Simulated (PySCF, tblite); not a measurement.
# C₃H₆O₃S: bond homolysis, EPR parameters, part 4 of 4

tblite 0.8.0 and PySCF 2.14.0. Atoms count from 0. The steps go on from the part before.

## (27) Single point (C₃H₆O₃S): r2SCAN-D3(BJ)/def2-SV(P)

Geometry: PBE0-D3(BJ)/def2-SVP.

The job: settings as JSON, then the geometry in Å.

```
{"job": {"kind": "sp", "xc": "r2SCAN", "basis": "def2-SV(P)", "d3": "d3bj", "grid": 3}, "charge": 0, "multiplicity": 1}
O      2.530094    -0.368152    -0.762423
S      1.466542    -0.353904     0.213348
O      1.724077    -0.564388     1.624031
C      0.358797     1.076715     0.037177
C     -0.974055     0.483206    -0.403404
C     -0.945340    -0.978561     0.043441
O      0.351855    -1.453511    -0.282238
H      0.332283     1.546367     1.029015
H      0.820072     1.756323    -0.689868
H     -1.829701     1.026883     0.021281
H     -1.053939     0.519415    -1.499653
H     -1.126899    -1.081862     1.128063
H     -1.663733    -1.605542    -0.499852
```

Log:

```text
coarse grid: 52232 points
cycle   1  E = -740.8156375247  dE =  1.596e+00  |g| = 1.259e+00  |ddm| = 4.135e+00
cycle   2  E = -739.6708538545  dE =  1.145e+00  |g| = 2.710e+00  |ddm| = 3.820e+00
cycle   3  E = -741.0913924904  dE = -1.421e+00  |g| = 3.541e-01  |ddm| = 2.994e+00
cycle   4  E = -741.1144294608  dE = -2.304e-02  |g| = 1.751e-01  |ddm| = 4.967e-01
cycle   5  E = -741.1197050029  dE = -5.276e-03  |g| = 6.045e-02  |ddm| = 1.807e-01
cycle   6  E = -741.1204956260  dE = -7.906e-04  |g| = 1.358e-02  |ddm| = 6.736e-02
cycle   7  E = -741.1205301589  dE = -3.453e-05  |g| = 5.495e-03  |ddm| = 1.659e-02
cycle   8  E = -741.1205354577  dE = -5.299e-06  |g| = 2.374e-03  |ddm| = 6.585e-03
final grid: 162328 points
cycle   9  E = -741.1203536774  dE =  7.926e-06  |g| = 7.414e-03  |ddm| = 1.077e-02
cycle  10  E = -741.1202988501  dE =  5.483e-05  |g| = 1.808e-02  |ddm| = 2.389e-02
cycle  11  E = -741.1203640662  dE = -6.522e-05  |g| = 1.626e-03  |ddm| = 1.731e-02
cycle  12  E = -741.1203645719  dE = -5.057e-07  |g| = 3.017e-04  |ddm| = 1.707e-03
cycle  13  E = -741.1203645916  dE = -1.967e-08  |g| = 4.368e-05  |ddm| = 3.158e-04
cycle  14  E = -741.1203645920  dE = -3.417e-10  |g| = 1.939e-05  |ddm| = 5.923e-05
converged SCF energy = -741.1203645920
```

Wall time 28 s (1 thread of Arm Neoverse N1, shared host).

## (28) Single point (C₃H₅O₃S radical, O=S1(=O)[CH]CCO1): r2SCAN-D3(BJ)/def2-SV(P)

Geometry: PBE0-D3(BJ)/def2-SVP.

The job: settings as JSON, then the geometry in Å.

```
{"job": {"kind": "sp", "xc": "r2SCAN", "basis": "def2-SV(P)", "d3": "d3bj", "grid": 3}, "charge": 0, "multiplicity": 2}
O      2.645409    -0.568300    -0.275964
S      1.412930    -0.317572     0.432465
O      1.406426    -0.165921     1.875635
C      0.431561     0.933450    -0.286257
C     -0.879494     0.390066    -0.701794
C     -0.963200    -0.983082    -0.016333
O      0.357917    -1.503833     0.011886
H      0.811651     1.951023    -0.377260
H     -1.719892     1.046989    -0.425185
H     -0.910421     0.271617    -1.802841
H     -1.351583    -0.887140     1.011847
H     -1.578969    -1.703045    -0.569684
```

Log:

```text
coarse grid: 49760 points
cycle   1  E = -740.1543531500  dE =  1.679e+00  |g| = 8.889e-01  |ddm| = 2.900e+00
cycle   2  E = -738.5288433507  dE =  1.626e+00  |g| = 2.118e+00  |ddm| = 2.723e+00
cycle   3  E = -740.3992034632  dE = -1.870e+00  |g| = 3.513e-01  |ddm| = 2.244e+00
cycle   4  E = -740.4557274861  dE = -5.652e-02  |g| = 1.257e-01  |ddm| = 4.779e-01
cycle   5  E = -740.4598700882  dE = -4.143e-03  |g| = 7.227e-02  |ddm| = 1.623e-01
cycle   6  E = -740.4621797975  dE = -2.310e-03  |g| = 1.331e-02  |ddm| = 8.305e-02
cycle   7  E = -740.4622271339  dE = -4.734e-05  |g| = 9.977e-03  |ddm| = 2.023e-02
cycle   8  E = -740.4622630831  dE = -3.595e-05  |g| = 4.476e-03  |ddm| = 1.234e-02
cycle   9  E = -740.4622719048  dE = -8.822e-06  |g| = 1.169e-03  |ddm| = 5.264e-03
final grid: 152520 points
cycle  10  E = -740.4619934007  dE = -5.048e-08  |g| = 1.858e-03  |ddm| = 4.965e-03
cycle  11  E = -740.4619894501  dE =  3.951e-06  |g| = 3.613e-03  |ddm| = 5.293e-03
cycle  12  E = -740.4619946833  dE = -5.233e-06  |g| = 8.005e-04  |ddm| = 3.626e-03
cycle  13  E = -740.4619949539  dE = -2.707e-07  |g| = 8.481e-05  |ddm| = 7.736e-04
cycle  14  E = -740.4619949564  dE = -2.465e-09  |g| = 5.055e-05  |ddm| = 1.471e-04
converged SCF energy = -740.4619949564
```

It took 37 s on 1 thread of Arm Neoverse N1, shared host.

## (29) Single point (H radical): r2SCAN-D3(BJ)/def2-SV(P)

Geometry: atom.

The job: settings as JSON, then the geometry in Å.

```
{"job": {"kind": "sp", "xc": "r2SCAN", "basis": "def2-SV(P)", "d3": "d3bj", "grid": 3}, "charge": 0, "multiplicity": 2}
H      0.000000     0.000000     0.000000
```

Log:

```text
coarse grid: 2472 points
cycle   1  E = -0.4972557642  dE = -5.668e-02  |g| = 3.770e-02  |ddm| = 4.545e-01
cycle   2  E = -0.4992777247  dE = -2.022e-03  |g| = 2.235e-04  |ddm| = 1.045e-01
cycle   3  E = -0.4992777955  dE = -7.074e-08  |g| = 3.907e-07  |ddm| = 6.178e-04
final grid: 9808 points
cycle   4  E = -0.4992777955  dE = -2.163e-13  |g| = 3.004e-09  |ddm| = 1.086e-06
converged SCF energy = -0.4992777955
```

Wall time 0.11 s (1 thread of Arm Neoverse N1, shared host).

## (30) Single point (C3H5O3S radical, O=S1(=O)CC[CH]O1): r2SCAN-D3(BJ)/def2-SV(P)

Geometry: PBE0-D3(BJ)/def2-SVP.

The job: settings as JSON, then the geometry in Å.

```
{"job": {"kind": "sp", "xc": "r2SCAN", "basis": "def2-SV(P)", "d3": "d3bj", "grid": 3}, "charge": 0, "multiplicity": 2}
O      2.030397    -0.289368    -1.166847
S      1.463287    -0.298983     0.164044
O      2.271651    -0.481195     1.343056
C      0.268142     1.033994     0.293673
C     -0.899676     0.496738    -0.519824
C     -0.925343    -0.972820    -0.227979
O      0.273456    -1.472644     0.203545
H      0.039113     1.142783     1.362881
H      0.736304     1.945218    -0.098344
H     -1.847301     0.986121    -0.245967
H     -0.727050     0.696747    -1.595079
H     -1.566903    -1.699279    -0.728999
```

Log:

```text
coarse grid: 49760 points
cycle   1  E = -740.1692714401  dE =  1.666e+00  |g| = 8.789e-01  |ddm| = 2.932e+00
cycle   2  E = -738.9661409544  dE =  1.203e+00  |g| = 1.942e+00  |ddm| = 2.753e+00
cycle   3  E = -740.4415761304  dE = -1.475e+00  |g| = 2.372e-01  |ddm| = 2.170e+00
cycle   4  E = -740.4616521659  dE = -2.008e-02  |g| = 1.341e-01  |ddm| = 3.710e-01
cycle   5  E = -740.4678594980  dE = -6.207e-03  |g| = 4.779e-02  |ddm| = 1.422e-01
cycle   6  E = -740.4688562553  dE = -9.968e-04  |g| = 1.143e-02  |ddm| = 5.385e-02
cycle   7  E = -740.4689050236  dE = -4.877e-05  |g| = 5.203e-03  |ddm| = 1.469e-02
cycle   8  E = -740.4689129934  dE = -7.970e-06  |g| = 3.387e-03  |ddm| = 7.605e-03
cycle   9  E = -740.4689178528  dE = -4.859e-06  |g| = 8.937e-04  |ddm| = 3.927e-03
final grid: 152520 points
cycle  10  E = -740.4686037780  dE = -3.128e-08  |g| = 1.863e-03  |ddm| = 4.411e-03
cycle  11  E = -740.4685991867  dE =  4.591e-06  |g| = 3.886e-03  |ddm| = 5.103e-03
cycle  12  E = -740.4686049890  dE = -5.802e-06  |g| = 6.569e-04  |ddm| = 3.764e-03
cycle  13  E = -740.4686051728  dE = -1.838e-07  |g| = 8.216e-05  |ddm| = 6.377e-04
cycle  14  E = -740.4686051749  dE = -2.158e-09  |g| = 4.995e-05  |ddm| = 1.399e-04
converged SCF energy = -740.4686051749
```

It took 37 s on 1 thread of Arm Neoverse N1, shared host.

## (31) Bond homolysis: r2SCAN-D3(BJ)/def2-SV(P)

This step combines the energies above: geometries from PBE0-D3(BJ)/def2-SVP, zero-point and thermal terms from GFN2-xTB.

The job: settings as JSON, then the geometry in Å.

```
{"job": {"kind": "bd", "cap": 6, "geom": {"xc": "PBE0", "basis": "def2-SVP", "d3": "d3bj", "grid": 1}, "level": {"xc": "r2SCAN", "basis": "def2-SV(P)", "d3": "d3bj", "grid": 3}}, "charge": 0, "multiplicity": 1}
O      2.530094    -0.368152    -0.762423
S      1.466542    -0.353904     0.213348
O      1.724077    -0.564388     1.624031
C      0.358797     1.076715     0.037177
C     -0.974055     0.483206    -0.403404
C     -0.945340    -0.978561     0.043441
O      0.351855    -1.453511    -0.282238
H      0.332283     1.546367     1.029015
H      0.820072     1.756323    -0.689868
H     -1.829701     1.026883     0.021281
H     -1.053939     0.519415    -1.499653
H     -1.126899    -1.081862     1.128063
H     -1.663733    -1.605542    -0.499852
```

Output (the driver's rows laid out field by field):

```text
homolysis bond by bond, r2SCAN-D3(BJ)/def2-SV(P) // PBE0-D3(BJ)/def2-SVP

row 1
  atoms                   3 7
  elements                C H
  length                  1.0977
  fragments               formula C3H5O3S, charge 0, multiplicity 2, smiles O=S1(=O)[CH]CCO1, kept yes, pieces 1, point_group C1, largest_spin C 0.912; formula H, charge 0, multiplicity 2, smiles [H], kept yes, pieces 1
  electronic              417.7
  zero_kelvin             379.25
  enthalpy                386.39
  free_energy             348.56

row 2
  atoms                   4 9
  elements                C H
  length                  1.0991
  fragments               formula C3H5O3S, charge 0, multiplicity 2, smiles O=S1(=O)C[CH]CO1, kept yes, pieces 1, point_group C1, largest_spin C 0.957; formula H, charge 0, multiplicity 2, smiles [H], kept yes, pieces 1
  electronic              409.34
  zero_kelvin             369.17
  enthalpy                376.01
  free_energy             339.05

row 3
  atoms                   5 11
  elements                C H
  length                  1.1046
  fragments               formula C3H5O3S, charge 0, multiplicity 2, smiles O=S1(=O)CC[CH]O1, kept yes, pieces 1, point_group C1, largest_spin C 0.87; formula H, charge 0, multiplicity 2, smiles [H], kept yes, pieces 1
  electronic              400.34
  zero_kelvin             363.09
  enthalpy                369.84
  free_energy             332.95
```

Run time: 2.3 min. Hardware: 1 thread of Arm Neoverse N1, shared host.

Some single points behind these values are not shown above.

Dissociation energies (kJ/mol, gas phase, 298 K for the thermal columns):

| bond | fragments | electronic | enthalpy | free energy |
| --- | --- | --- | --- | --- |
| C3–H7 | O=S1(=O)[CH]CCO1 + [H] | 417.7 | 386.4 | 348.6 |
| C4–H9 | O=S1(=O)C[CH]CO1 + [H] | 409.3 | 376.0 | 339.1 |
| C5–H11 | O=S1(=O)CC[CH]O1 + [H] | 400.3 | 369.8 | 332.9 |

## (32) Summary of results

What follows sums up all 4 parts.

| quantity | value |
| --- | --- |
| strongest single infrared mode (GFN2-xTB) | 1296 cm⁻¹, 431 km/mol |
| zero-point energy (GFN2-xTB) | 60.1 kcal/mol |
| point group | C1 |
| rotational constants (main isotopes) | 3.97, 2.14, 2.02 GHz |
| bond enthalpy (ΔH), C3–H7 (M06-2X/def2-TZVP) | 414.9 kJ/mol |
| bond enthalpy (ΔH), C4–H9 (M06-2X/def2-TZVP) | 405.5 kJ/mol |
| bond enthalpy (ΔH), C5–H11 (M06-2X/def2-TZVP) | 402.0 kJ/mol |
| bond enthalpy (ΔH), C3–H7 (M06-2X/def2-SV(P)) | 411.8 kJ/mol |
| bond enthalpy (ΔH), C4–H9 (M06-2X/def2-SV(P)) | 397.5 kJ/mol |
| bond enthalpy (ΔH), C3–H7 (HSE06/cc-pVDZ) | 397.6 kJ/mol |
| bond enthalpy (ΔH), C4–H9 (HSE06/cc-pVDZ) | 387.8 kJ/mol |
| bond enthalpy (ΔH), C3–H7 (r2SCAN-D3(BJ)/def2-SV(P)) | 386.4 kJ/mol |
| bond enthalpy (ΔH), C4–H9 (r2SCAN-D3(BJ)/def2-SV(P)) | 376.0 kJ/mol |

**Reading.** All 33 modes are real, so the xTB geometry is a minimum. The strongest single mode, at 1296 cm⁻¹, is spread over several atoms, S1, O0, O2 among them. Unscaled tight-binding wavenumbers are off by several per cent, some by more. Its intensities can rank the bands wrongly. Relaxing lowered the energy by 0.102 eV in 6 steps; the close pair that moved most is S1–O2, from 1.429 to 1.449 Å (PBE0/def2-SVP). At M06-2X/def2-TZVP the bond enthalpy (ΔH) runs from 402.0 kJ/mol (C5–H11) to 414.9 kJ/mol (C3–H7). At M06-2X/def2-SV(P) the bond enthalpy (ΔH) runs from 391.2 kJ/mol (C5–H11) to 411.8 kJ/mol (C3–H7). At HSE06/cc-pVDZ the bond enthalpy (ΔH) runs from 379.0 kJ/mol (C5–H11) to 397.6 kJ/mol (C3–H7). At r2SCAN-D3(BJ)/def2-SV(P) the bond enthalpy (ΔH) runs from 369.8 kJ/mol (C5–H11) to 386.4 kJ/mol (C3–H7).
